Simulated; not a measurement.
# HgGe3: optical response, part 2 of 2

Aim: for HgGe3, relax the cell, tighten the relaxation for response calculations, get the dielectric function and derive Seebeck coefficients and conductivity over τ.

DFT PBE, scalar-relativistic, plane waves, PAW. This is a trial structure built by rule; it need not be a known or stable form of this composition.

**4. Relaxing cell and atoms**

Contents of input.yaml:

```yaml
crystal:
  lattice:
    - [4.3777505027, 0.0, 0.0]
    - [0.0, 4.3777505027, 0.0]
    - [0.0, 0.0, 4.3777505027]
  atoms:
    - { symbol: Ge, position: [0.0, 0.5, 0.5] }
    - { symbol: Ge, position: [0.5, 0.0, 0.5] }
    - { symbol: Ge, position: [0.5, 0.5, 0.0] }
    - { symbol: Hg, position: [0.0, 0.0, 0.0] }
basis:
  ecutwfc: 420
kpoints:
  mp_grid: { grid: [10, 10, 10] }
hamiltonian:
  xc: pbe
scf:
  occupations: { method: gaussian, width: 0.1 }
output:
  forces: true
  stress: true
  eigenvalues: true
relax:
  adjacent_minimum: "off"
  f_tol: 0.005
  max_steps: 80
  cell: { stress_tol: 0.05 }
```

Log (excerpt; [...] marks lines left out):

```text
Warning: RAYON_NUM_THREADS=1 ignored (pool sized by the plan → 1); use --threads N
[...]
Pseudopotentials: kind: paw
Pseudopotential: Ge, paw, valence charge 14, recommended cutoff 420 eV (normal), Ge.paw
Pseudopotential: Hg, paw, valence charge 20, recommended cutoff 420 eV (normal), Hg.paw
Functional definition: PBE
[...]
Crystal: 4 atoms, lattice volume = 83.898 Å³
Basis set: ecut = 420 eV, 1647 PW (Γ), exchange–correlation on 60×60×60 points (8 copies of the dense FFT grid, shifted against one another)
Bands: 38, of which v1, the nominal top of the filled ones, is band 31 counted from 1 (30 counted from 0)
Symmetry: 48 space group operations
Space group: Pm-3m (ITA 221), of the structure as read, at distance tolerance 4.4e-5 Å
k-points: 56 of 1000
[...]
SCF iter   1: F=—  HF=-26697.013776 eV  |F-HF|=—  |Δ(HF+E_count)|=         —  Δρ=7.63e-4  dr2=3.44e-4  ethr=1.77e-3  ⟨swp⟩=5.6  Hψ=7341  notcnv=0  defer=5
[...]
  atom   4  Hg     0.00000000     0.00000000     0.00000000
[...]
--- Stress (GPa, compression-positive) ---
       -0.040172      -0.000000      -0.000000
       -0.000000      -0.040172      -0.000000
       -0.000000      -0.000000      -0.040172
  P = ⅓ Tr σ = -0.0402 GPa (-0.402 kbar)
--- Band table (eV; the first three rows and the last of 56) ---
[...]
--- Relaxed structure (2 steps of the walk, 2 accepted, 1 SCFs on fresh bases) ---
  F+E_penalty+E_count = -26697.01462210 eV   max|allowed force component| = 1.341e-29 eV/Å   (the final SCF, on the basis selected at the relaxed cell)
  cell:  # Å, volume = 84.1147 Å³
    - [4.381511280934651, -3.1722674214190797e-35, 3.2098832406453924e-35]
    - [-3.1722674214190797e-35, 4.381511280934651, 0.0]
    - [3.2098832406453924e-35, 0.0, 4.381511280934651]
  atoms:
    - { symbol: Ge, position: [1.4320832584037598e-38, 0.5, 0.5] }
    - { symbol: Ge, position: [0.5, -5.191301811713888e-38, 0.5] }
    - { symbol: Ge, position: [0.5, 0.5, -1.0740624438028566e-37] }
    - { symbol: Hg, position: [-1.8187457381728388e-36, -2.3271352949061914e-38, 1.2172707696432387e-37] }
```

Wall time 13 s (1 thread of an x86-64 CPU, shared host); peak memory 0.5 GiB.

Step by step:

```
step  E - E(step 1) (eV/cell)  largest force component (eV/Å)  pressure (GPa)  volume (Å³)
   1                   0.0000                          0.0000            0.11        83.90
   2                   0.0000                          0.0000           -0.04        84.11
   3                   0.0000                          0.0000           -0.04        84.11
```

Step 1 is the start. Step 3 repeats the geometry before it on a plane-wave basis chosen anew for that cell, so its energy need not be comparable with the rows above.

|  | before | after | change |
| --- | --- | --- | --- |
| a (Å) | 4.378 | 4.382 | +0.1 % |
| b (Å) | 4.378 | 4.382 | +0.1 % |
| c (Å) | 4.378 | 4.382 | +0.1 % |
| volume (Å³/atom) | 20.97 | 21.03 | +0.3 % |
| shortest distance (Å) | 3.096 | 3.098 | +0.1 % |
| space group (0.01 Å) | Pm-3m | Pm-3m | same |

Forces and stress were held to the start's 48 operations: a distortion of lower symmetry was not tested.

It is a trial structure (swap of Ti by Ge in Ti3Hg), so another structure or a mixture of phases may lie lower.

**5. A stricter relaxation, with the smearing for a metal**

Response functions are second derivatives at a minimum, so forces and stress are first brought close to zero on the mesh and occupations that the response runs use.

Contents of input.yaml:

```yaml
crystal:
  lattice:
    - [4.3815112809, 0.0, 0.0]
    - [0.0, 4.3815112809, 0.0]
    - [0.0, 0.0, 4.3815112809]
  atoms:
    - { symbol: Ge, position: [0.0, 0.5, 0.5] }
    - { symbol: Ge, position: [0.5, 0.0, 0.5] }
    - { symbol: Ge, position: [0.5, 0.5, 0.0] }
    - { symbol: Hg, position: [0.0, 0.0, 0.0] }
basis:
  ecutwfc: 420
kpoints:
  mp_grid: { grid: [10, 10, 10] }
hamiltonian:
  xc: pbe
scf:
  occupations: { method: fermi_dirac, width: 0.15 }
output:
  forces: true
  stress: true
  eigenvalues: true
relax:
  adjacent_minimum: "off"
  f_tol: 0.001
  max_steps: 60
  cell: { stress_tol: 0.01 }
```

Log (excerpt; [...] marks lines left out):

```text
Warning: RAYON_NUM_THREADS=1 ignored (pool sized by the plan → 1); use --threads N
band count auto-derived: 39 (N_el = 62.0; filled up to band 31; 38 by the electrons, moments and atoms)
[...]
[... 4 set-up lines as earlier in the session ...]
[...]
Crystal: 4 atoms, lattice volume = 84.115 Å³
Basis set: ecut = 420 eV, 1647 PW (Γ), exchange–correlation on 60×60×60 points (8 copies of the dense FFT grid, shifted against one another)
Bands: 39, of which v1, the nominal top of the filled ones, is band 31 counted from 1 (30 counted from 0)
[... 2 set-up lines as earlier in the session ...]
k-points: 56 of 1000
[...]
--- Stress (GPa, compression-positive) ---
       -0.000249       0.000000      -0.000000
        0.000000      -0.000249      -0.000000
        0.000000      -0.000000      -0.000249
  P = ⅓ Tr σ = -0.0002 GPa (-0.002 kbar)
--- Band table (eV; the first three rows and the last of 56) ---
[...]
--- Relaxed structure (3 steps of the walk, 3 accepted, 1 SCFs on fresh bases) ---
  F+E_penalty+E_count = -26697.09017989 eV   max|allowed force component| = 1.144e-29 eV/Å   (the final SCF, on the basis selected at the relaxed cell)
  cell:  # Å, volume = 84.0704 Å³
    - [4.380742200165416, 2.32716534946791e-34, -7.222237291452134e-35]
    - [2.4876595115001794e-34, 4.380742200165416, -8.024708101613482e-36]
    - [-6.419766481290786e-35, -8.024708101613482e-36, 4.380742200165416]
  atoms:
    - { symbol: Ge, position: [8.585124359743464e-38, 0.5, 0.5] }
    - { symbol: Ge, position: [0.5, -4.471418936750357e-38, 0.5] }
    - { symbol: Ge, position: [0.5, 0.5, 2.6828513621880787e-38] }
    - { symbol: Hg, position: [8.58512435549573e-38, 5.365702719243773e-39, -3.040564876891164e-38] }
```

Wall time 20 s (1 thread of an x86-64 CPU, shared host); peak memory 0.5 GiB.

Step by step:

```csv
step,E - E(step 1) (eV/cell),largest force component (eV/Å),pressure (GPa),volume (Å³)
1,0.0000,0.0000,-0.03,84.11
2,0.0000,0.0000,0.01,84.05
3,0.0000,0.0000,0.00,84.07
4,0.0000,0.0000,0.00,84.07
```

Step 1 is the start. Step 4 repeats the geometry before it on a plane-wave basis chosen anew for that cell, so its energy need not be comparable with the rows above.

|  | before | after | change |
| --- | --- | --- | --- |
| a (Å) | 4.382 | 4.381 | 0.0 % |
| b (Å) | 4.382 | 4.381 | 0.0 % |
| c (Å) | 4.382 | 4.381 | 0.0 % |
| volume (Å³/atom) | 21.03 | 21.02 | -0.1 % |
| shortest distance (Å) | 3.098 | 3.098 | 0.0 % |
| space group (0.01 Å) | Pm-3m | Pm-3m | same |

The run keeps the 48 symmetry operations of the start, so it could not have lowered the symmetry.

**6. Optical spectrum**

Contents of input.yaml:

```yaml
crystal:
  lattice:
    - [4.3807422002, 0.0, 0.0]
    - [0.0, 4.3807422002, 0.0]
    - [0.0, 0.0, 4.3807422002]
  atoms:
    - { symbol: Ge, position: [0.0, 0.5, 0.5] }
    - { symbol: Ge, position: [0.5, 0.0, 0.5] }
    - { symbol: Ge, position: [0.5, 0.5, 0.0] }
    - { symbol: Hg, position: [0.0, 0.0, 0.0] }
basis:
  ecutwfc: 420
kpoints:
  mp_grid: { grid: [10, 10, 10] }
hamiltonian:
  xc: pbe
scf:
  occupations: { method: fermi_dirac, width: 0.15 }
  n_extra_bands: 16
output:
  eigenvalues: true
  optics: { e_range: [0, 14], sigma: 0.1, nscf_kmesh: { grid: [16, 16, 16] } }
checkpoint:
  read: start.run
  write: ck
  compress: false
  write_wavefunctions: false
  write_every: 100000
```

Log:

```text
Warning: checkpoint.read: basis.xc_grid differs: saved 2, current 1 (points along each axis for each point of the dense box; where the key is left out runs that use forces, runs that use the stress, dielectric runs by a finite field, finite-displacement phonons, runs of phonons.displacement_patterns under a GGA or a meta-GGA, phonons by method: dfpt, dielectric runs by the response, runs on support functions, runs on PAW files under a meta-GGA or a hybrid on one, runs at kind: all_electron or under a hybrid on a GGA, runs under a text's formulas of a gradient, and runs on PAW files that evaluate rPW86 or Becke's exchange or LYP's correlation can take a finer level, which can go by the root key accuracy; a number is taken as typed: the saved number, typed, holds this deck to the state's level, where the deck is accepted there); the SCF iterates at this deck's level from the saved density; a trajectory continued from that state goes on on another energy surface; basis.xc_grid: 2, typed and accepted, keeps it on the saved one
Warning: RAYON_NUM_THREADS=1 ignored (pool sized by the plan → 1); use --threads N
scf.n_extra_bands = 16 over 31 filled bands (N_el = 62.0): the run solves 47 bands
[... 9 set-up lines as earlier in the session ...]
Crystal: 4 atoms, lattice volume = 84.070 Å³
Basis set: ecut = 420 eV, 1647 PW (Γ)
Bands: 47, of which v1, the nominal top of the filled ones, is band 31 counted from 1 (30 counted from 0)
[... 2 set-up lines as earlier in the session ...]
k-points: 56 of 1000
[... 5 set-up lines as earlier in the session ...]
Initial density: read from a saved state, or passed on in memory by an earlier SCF of this step, an earlier step, the calling program or the single point that the run made first
[... 2 set-up lines as earlier in the session ...]
iter 1 solved again at ethr=7.44e-9 eV; its pass at ethr=3.10e-3 eV (dr2=4.61e-6 eV) is discarded
SCF iter   1: F=—  HF=-26697.090194 eV  |F-HF|=—  |Δ(HF+E_count)|=         —  Δρ=1.68e-7  dr2=1.19e-11  ethr=7.44e-9  ⟨swp⟩=4.4  Hψ=17235  notcnv=0
eigensolver tolerance schedule: the retry pair's looser diagonalisation over-reported the residual by 385882.63 of it (diagonalisation noise at 12.47 of the residual, at the tolerance the schedule requests for it); recorded, not acted on — ethr = c·dr2/N_el stays at c = 1.0e-1
preconditioner: auto → Kerker (q_TF=auto, 2.593 Å⁻¹)  [metal: Δε(μ)=0.005 eV  Ē_g=24.014 eV  σ=0.150 eV  W_gap=0.01  n_scr=26 (ndim 8)  ℏωp=29.8 eV  f_vac=0.000  D(μ)=2.10/eV (n_scr^D=18)]
SCF iter   2: F=—  HF=-26697.090194 eV  |F-HF|=—  |Δ(HF+E_count)|=   7.81e-7  Δρ=1.22e-7  dr2=1.16e-11  ethr=1.00e-12  ⟨swp⟩=2.8  Hψ=4533  notcnv=0
SCF iter   3: F=-26697.090194 eV  HF=-26697.090194 eV  |F-HF|=3.64e-12  |Δ(HF+E_count)|=  3.64e-12  Δρ=9.75e-8  dr2=6.87e-12  ethr=1.00e-12  ⟨swp⟩=4.6  Hψ=7956  notcnv=0
SCF 1 converged in 3 iterations: F = -26697.090194 eV  dr2 = 6.87e-12
NSCF: frozen V_eff on 165 k-points
Optics k sum: 0 of 165 k-points
[...]
SCF converged after 3 iterations
Free energy (F): -26697.090194 eV
Harris-Foulkes:  -26697.090194 eV  (|F-HF|=3.64e-12)
Internal energy: -26696.939663 eV  (E = F + TS)
E sigma→0 (E₀):  -26697.014929 eV
Entropy (-TS):   -0.150531 eV (-37.633 meV/atom)
Fermi energy:    11.601950 eV
--- Per-component energies (eV) ---
  E_band       = -777.276909
  E_kinetic    = 931.726582
  E_local      = -9115.847065  (includes V_loc(G=0)·N_el)
  E_nonlocal   = 1313.966604
  E_hartree    = 3951.011117
  E_xc         = -446.592320
  E_vxc        = -454.878041  (∫ρ·V_xc dr)
  E_paw        = -15989.730332  (= ΣΔE_a)
  E_vpaw       = -1354.268966  (= ΣTr[D̂ρ^β])
  E_aug_tail   = 0.001881  (compensation charges beyond the density's cutoff)
  E_ewald      = -7341.476130
  E_smearing   = -0.150531  (= −TS)
  E_closure    = -0.000000  (closes the sum)
  Σ components = -26697.090194   (vs F -26697.090194, Δ=0.00e0)
--- Band table (eV; the first three rows and the last of 56) ---
  k-point 0: bands = ["-103.5418", "-51.9800", "-51.9800", "-51.9800", "-13.2364", "-13.2364", "-13.2364", "-13.2188", "-13.2185", "-13.2185", "-13.1931", "-13.1931", "-13.1931", "-13.1610", "-13.1560", "-13.1560", "-13.1327", "-13.1327", "-13.1327", "-0.4349", "3.8374", "3.8374", "4.5459", "4.5459", "4.5459", "6.6894", "6.6894", "8.2384", "8.2384", "8.2384", "9.4814", "13.8411", "13.8411", "13.8411", "15.8049", "15.8049", "15.8049", "19.1001", "19.1001", "19.1065", "19.4482", "19.4482", "19.4482", "22.4109", "22.4109", "22.4109", "25.6818"]
  k-point 1: bands = ["-103.5418", "-51.9801", "-51.9800", "-51.9800", "-13.2360", "-13.2342", "-13.2342", "-13.2183", "-13.2173", "-13.2172", "-13.1936", "-13.1931", "-13.1931", "-13.1621", "-13.1572", "-13.1559", "-13.1352", "-13.1352", "-13.1327", "-0.3578", "3.7882", "3.8698", "4.5192", "4.5192", "4.5468", "6.1656", "6.6464", "8.3435", "8.3489", "8.3489", "10.1330", "13.6803", "13.7255", "13.7255", "15.2542", "15.5672", "15.5672", "19.1501", "19.4728", "19.4814", "19.7063", "20.0011", "20.0011", "21.9752", "21.9752", "22.1959", "24.9541"]
  k-point 2: bands = ["-103.5418", "-51.9801", "-51.9800", "-51.9800", "-13.2347", "-13.2277", "-13.2277", "-13.2179", "-13.2135", "-13.2131", "-13.1948", "-13.1928", "-13.1928", "-13.1654", "-13.1607", "-13.1558", "-13.1424", "-13.1424", "-13.1327", "-0.1281", "3.5636", "3.9602", "4.4528", "4.4528", "4.5491", "5.3812", "6.5272", "8.5128", "8.6673", "8.6673", "11.4925", "13.2311", "13.2311", "13.3268", "14.2576", "15.3892", "15.3892", "19.2655", "19.5418", "20.3515", "20.4878", "20.7859", "20.7859", "21.5455", "21.5455", "22.2952", "24.0600"]
  k-point 55: bands = ["-103.5418", "-51.9802", "-51.9802", "-51.9802", "-13.2258", "-13.2183", "-13.2183", "-13.2183", "-13.2074", "-13.2074", "-13.2074", "-13.1865", "-13.1865", "-13.1636", "-13.1636", "-13.1636", "-13.1476", "-13.1476", "-13.1476", "2.8551", "2.8551", "2.8551", "4.6873", "4.6873", "5.8102", "5.8102", "5.8102", "6.5894", "7.2905", "7.2905", "7.2905", "7.6704", "17.5538", "17.5538", "17.5538", "17.6713", "17.6713", "22.4506", "22.4506", "22.4506", "22.9836", "22.9836", "22.9836", "23.5439", "23.5439", "23.5439", "24.8072"]
```

Run time: 2.7 min. Hardware: 1 thread of an x86-64 CPU, shared host; peak memory 1.9 GiB.

The spectrum is a sum over interband transitions of independent particles, without local fields or excitons. The Drude term is undamped. The solved bands cover transitions up to 11.0 eV in what follows. From optics.tsv, light polarised along x (all directions alike):

| E (eV) | ε₁ | ε₂ |
| --- | --- | --- |
| 0.4 | -379.00 | 158.37 |
| 0.8 | -115.02 | 81.01 |
| 1.2 | -65.17 | 51.64 |
| 1.6 | -32.69 | 41.13 |
| 2.0 | -33.51 | 28.91 |
| 2.4 | -31.30 | 24.31 |
| 2.8 | -25.27 | 15.66 |
| 3.2 | -20.41 | 9.65 |
| 3.6 | -16.63 | 6.24 |
| 4.0 | -13.14 | 4.14 |
| 4.4 | -10.44 | 3.09 |
| 4.8 | -8.79 | 2.40 |
| 5.2 | -6.96 | 1.71 |
| 5.6 | -5.67 | 1.61 |
| 6.0 | -4.64 | 1.34 |
| 6.4 | -3.81 | 1.21 |
| 6.8 | -3.16 | 1.37 |
| 7.2 | -2.73 | 1.55 |
| 7.6 | -2.57 | 1.57 |
| 8.0 | -2.45 | 1.33 |
| 8.4 | -2.17 | 1.18 |
| 8.8 | -1.92 | 1.01 |
| 9.2 | -1.58 | 0.99 |
| 9.6 | -1.50 | 1.03 |
| 10.0 | -1.42 | 0.90 |
| 10.4 | -1.29 | 0.75 |
| 10.8 | -1.13 | 0.74 |

**7. States by energy, for transport**

Changes to input.yaml since step 6:

```diff
@@ -18,6 +18,5 @@
   occupations: { method: fermi_dirac, width: 0.15 }
-  n_extra_bands: 16
 output:
   eigenvalues: true
-  optics: { e_range: [0, 14], sigma: 0.1, nscf_kmesh: { grid: [16, 16, 16] } }
+  states_by_energy: {}
 checkpoint:
```

Log (excerpt; [...] marks lines left out):

```text
Warning: checkpoint.read: basis.xc_grid differs: saved 2, current 1 (points along each axis for each point of the dense box; where the key is left out runs that use forces, runs that use the stress, dielectric runs by a finite field, finite-displacement phonons, runs of [...]
Warning: RAYON_NUM_THREADS=1 ignored (pool sized by the plan → 1); use --threads N
band count auto-derived: 39 (N_el = 62.0; filled up to band 31; 38 by the electrons, moments and atoms)
[...]
[... 4 set-up lines as earlier in the session ...]
[...]
Crystal: 4 atoms, lattice volume = 84.070 Å³
Basis set: ecut = 420 eV, 1647 PW (Γ)
Bands: 39, of which v1, the nominal top of the filled ones, is band 31 counted from 1 (30 counted from 0)
[... 2 set-up lines as earlier in the session ...]
k-points: 56 of 1000
[...]
SCF iter   1: F=—  HF=-26697.090194 eV  |F-HF|=—  |Δ(HF+E_count)|=         —  Δρ=1.79e-7  dr2=1.75e-11  ethr=1.38e-8  ⟨swp⟩=3.5  Hψ=12630  notcnv=0
[...]
SCF iter   2: F=-26697.090194 eV  HF=-26697.090194 eV  |F-HF|=2.18e-11  |Δ(HF+E_count)|=   8.57e-9  Δρ=1.37e-7  dr2=1.53e-11  ethr=1.00e-12  ⟨swp⟩=5.8  Hψ=7849  notcnv=0
[...]
NSCF: frozen V_eff on 8 k-points
SCF converged after 2 iterations
Free energy (F): -26697.090194 eV
[...]
E sigma→0 (E₀):  -26697.014929 eV
Entropy (-TS):   -0.150531 eV (-37.633 meV/atom)
Fermi energy:    11.601950 eV
[...]
--- Band table (eV; the first three rows and the last of 56) ---
[...]
```

It took 3.4 min on 1 thread of an x86-64 CPU, shared host; peak memory 1.2 GiB.

From states_by_energy.tsv, Boltzmann transport with a constant relaxation time and rigid bands; the chemical potential follows from the electron count.

| T (K) | S xx, yy, zz (μV/K) | σ/τ xx, yy, zz (10²⁰/(Ω·m·s)) | plasma energy (eV) |
| --- | --- | --- | --- |
| 300 | 6.4, 6.4, 6.4 | 14.4, 14.4, 14.4 | 8.39, 8.39, 8.39 |
| 600 | 7.9, 7.9, 7.9 | 14.4, 14.4, 14.4 | 8.38, 8.38, 8.38 |
| 900 | 5.9, 5.9, 5.9 | 14.4, 14.4, 14.4 | 8.40, 8.40, 8.40 |

**8. What came out**

This closing draws on all 2 parts. Changes of volume or cell count from the first structure of part 1.

| quantity | value |
| --- | --- |
| relaxed cell | a = 4.381 Å, b = 4.381 Å, c = 4.381 Å, α = 90.00°, β = 90.00°, γ = 90.00° |
| space group (0.01 Å) | Pm-3m (No. 221) |
| volume | 21.02 Å³/atom |
| formation energy (elements from runs with the same settings, not shown) | +0.34 eV/atom |
| highest peak of ε₂ (x) above 0.3 eV | 41.1 at 1.6 eV |
| reflectivity at 2.2 eV (x) | 0.77 |
| plasma energy from the transport run at 300 K | 8.39 eV |
| states at the chemical potential | 1.78 per eV per cell |

The volume changed by +94 %, so the start was far from this level's equilibrium or the structure changed its character. The conductivity over τ is alike along the three axes. κe/(σT) is 2.44×10⁻⁸ W·Ω/K², against 2.44 for the Wiedemann–Franz law. Seebeck coefficients of a few μV/K are small differences, uncertain even in sign. Spin-orbit coupling is left out for Hg. In a metal such response values depend on mesh and smearing, which were not converged here.
